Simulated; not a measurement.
A first try at a single point in a Gaussian basis of CH6O2Si, SMILES OC[SiH2]O, using the Python package of the program (0.2.0).

`run_energy.py`
```python
"""Single point of CH6O2Si."""

from pathlib import Path
import warnings

import dft as az
import numpy as np

warnings.simplefilter("ignore", az.DeckWarning)

geometry_ang = [
    ("O", (-1.4892, 1.1953, 0.3324)),
    ("C", (-0.2978, 0.693, 0.786)),
    ("Si", (0.3035, -0.8786, -0.042)),
    ("O", (0.5005, -0.7103, -1.687)),
    ("H", (-1.5024, 1.2459, -0.6714)),
    ("H", (-0.4046, 0.5381, 1.8605)),
    ("H", (0.4867, 1.4826, 0.6677)),
    ("H", (1.7437, -1.1656, 0.4454)),
    ("H", (-0.5469, -2.0089, 0.3226)),
    ("H", (2.87483, -0.98408, -4.50007)),
]
ch6o2si = az.Crystal.molecule()
for symbol, xyz in geometry_ang:
    ch6o2si = ch6o2si.atom(symbol, xyz)

calc = (
    ch6o2si.calculation()
    .basis(gaussian="cc-pVTZ")
    .functional("cam_b3lyp")
    .forces()
    .orbitals()
)
out = calc.run(threads=1, pin="off", runs_dir="ch6o2si_runs")
rep = out.report

for key in ("converged", "free_energy_ev", "reference_energy_ev", "n_frozen", "n_occupied", "n_virtual"):
    print(f"{key:22s} {rep[key]}")

state = rep["mean_field"]["state"]
print(f"mean field: {state['energy']['hartree']:.7f} Ha, <S^2> = {abs(state['spin_squared']):.4f}, stability: {state.get('stability', {}).get('kind')}")

symbols = [site.symbol for site in ch6o2si.cartesian_sites]
forces = np.array(rep["forces_ev_ang"])
print("largest force", round(float(np.linalg.norm(forces, axis=1).max()), 4), "eV/A, rms", round(float(np.sqrt((forces ** 2).mean())), 4))

charges = rep["charge_distribution"]
print("dipole moment", round(4.803205 * float(np.linalg.norm(charges["dipole_moment_e_ang"])), 3), "D")
print("Mulliken:", [(s, round(q, 3)) for s, q in zip(symbols, charges["mulliken_charges_e"])])

lines = Path(rep["orbitals_path"]).read_text().splitlines()
field_of = lambda key: [line.split("=")[1].strip() for line in lines if line.startswith(key)]
orbitals = [(27.211386 * float(e), s, float(n)) for e, s, n in zip(field_of("Ene="), field_of("Spin="), field_of("Occup="))]
homo = max(e for e, _, n in orbitals if n > 0.5)
lumo = min(e for e, _, n in orbitals if n < 0.5)
for e, spin, n in sorted(orbitals):
    if homo - 15 < e < lumo + 5:
        print(f"{spin:6s} {e:10.3f} eV  occupation {n:.0f}")
```

```console
$ python run_energy.py
converged              True
free_energy_ev         -13099.426152400665
reference_energy_ev    -13099.426152400665
n_frozen               0
n_occupied             [21, 21]
n_virtual              [187, 187]
mean field: -481.3950320 Ha, <S^2> = 0.0000, stability: minimum
largest force 3.0524 eV/A, rms 0.94
dipole moment 1.568 D
Mulliken: [('O', -0.326), ('C', -0.051), ('Si', 0.403), ('O', -0.415), ('H', 0.237), ('H', 0.092), ('H', 0.056), ('H', -0.053), ('H', -0.056), ('H', 0.112)]
Alpha     -21.021 eV  occupation 2
Alpha     -16.720 eV  occupation 2
Alpha     -15.389 eV  occupation 2
Alpha     -14.345 eV  occupation 2
Alpha     -13.491 eV  occupation 2
Alpha     -11.780 eV  occupation 2
Alpha     -11.396 eV  occupation 2
Alpha     -10.872 eV  occupation 2
Alpha      -9.936 eV  occupation 2
Alpha      -9.063 eV  occupation 2
Alpha      -8.256 eV  occupation 2
Alpha      -5.961 eV  occupation 0
```

No error stopped it. What is wrong with the input all the same?

The fault: one atom is pulled far from the rest. The change:

```diff
--- before
+++ after
@@ -20,3 +20,3 @@
     ("H", (-0.5469, -2.0089, 0.3226)),
-    ("H", (2.87483, -0.98408, -4.50007)),
+    ("H", (1.2896, -0.4427, -2.0113)),
 ]
```

With that change:

```console
$ python run_energy.py
converged              True
free_energy_ev         -13107.558559879442
reference_energy_ev    -13107.558559879442
n_frozen               0
n_occupied             [21, 21]
n_virtual              [187, 187]
mean field: -481.6938925 Ha, <S^2> = 0.0000, stability: minimum
largest force 4.8626 eV/A, rms 1.4853
dipole moment 1.719 D
Mulliken: [('O', -0.346), ('C', -0.07), ('Si', 0.368), ('O', -0.36), ('H', 0.226), ('H', 0.083), ('H', 0.04), ('H', -0.097), ('H', -0.025), ('H', 0.18)]
Alpha     -20.703 eV  occupation 2
Alpha     -17.782 eV  occupation 2
Alpha     -15.820 eV  occupation 2
Alpha     -14.734 eV  occupation 2
Alpha     -13.894 eV  occupation 2
Alpha     -13.380 eV  occupation 2
Alpha     -12.337 eV  occupation 2
Alpha     -11.385 eV  occupation 2
Alpha     -10.572 eV  occupation 2
Alpha     -10.169 eV  occupation 2
Alpha      -8.715 eV  occupation 2
Alpha       1.004 eV  occupation 0
Alpha       2.207 eV  occupation 0
Alpha       2.669 eV  occupation 0
Alpha       3.256 eV  occupation 0
Alpha       3.512 eV  occupation 0
Alpha       3.579 eV  occupation 0
Alpha       3.837 eV  occupation 0
Alpha       3.968 eV  occupation 0
Alpha       5.600 eV  occupation 0
```

Reading the output:
- Total energies depend on the basis set; only differences at equal settings carry meaning.
- The geometry is a force-field or estimated start, not a minimum of this method, and the basis set is short of its limit.
- Alpha marks a spatial orbital of a restricted run, filled by both spins.
- Levels such as HOMO and LUMO are orbital energies: with these approximate functionals they aren't the ionisation energy and electron affinity, and their gap isn't the fundamental gap.
- Timing: 7.5 s on 1 thread of AMD EPYC 9B14 (Zen 4), on a shared host, peak memory 0.58 GiB.
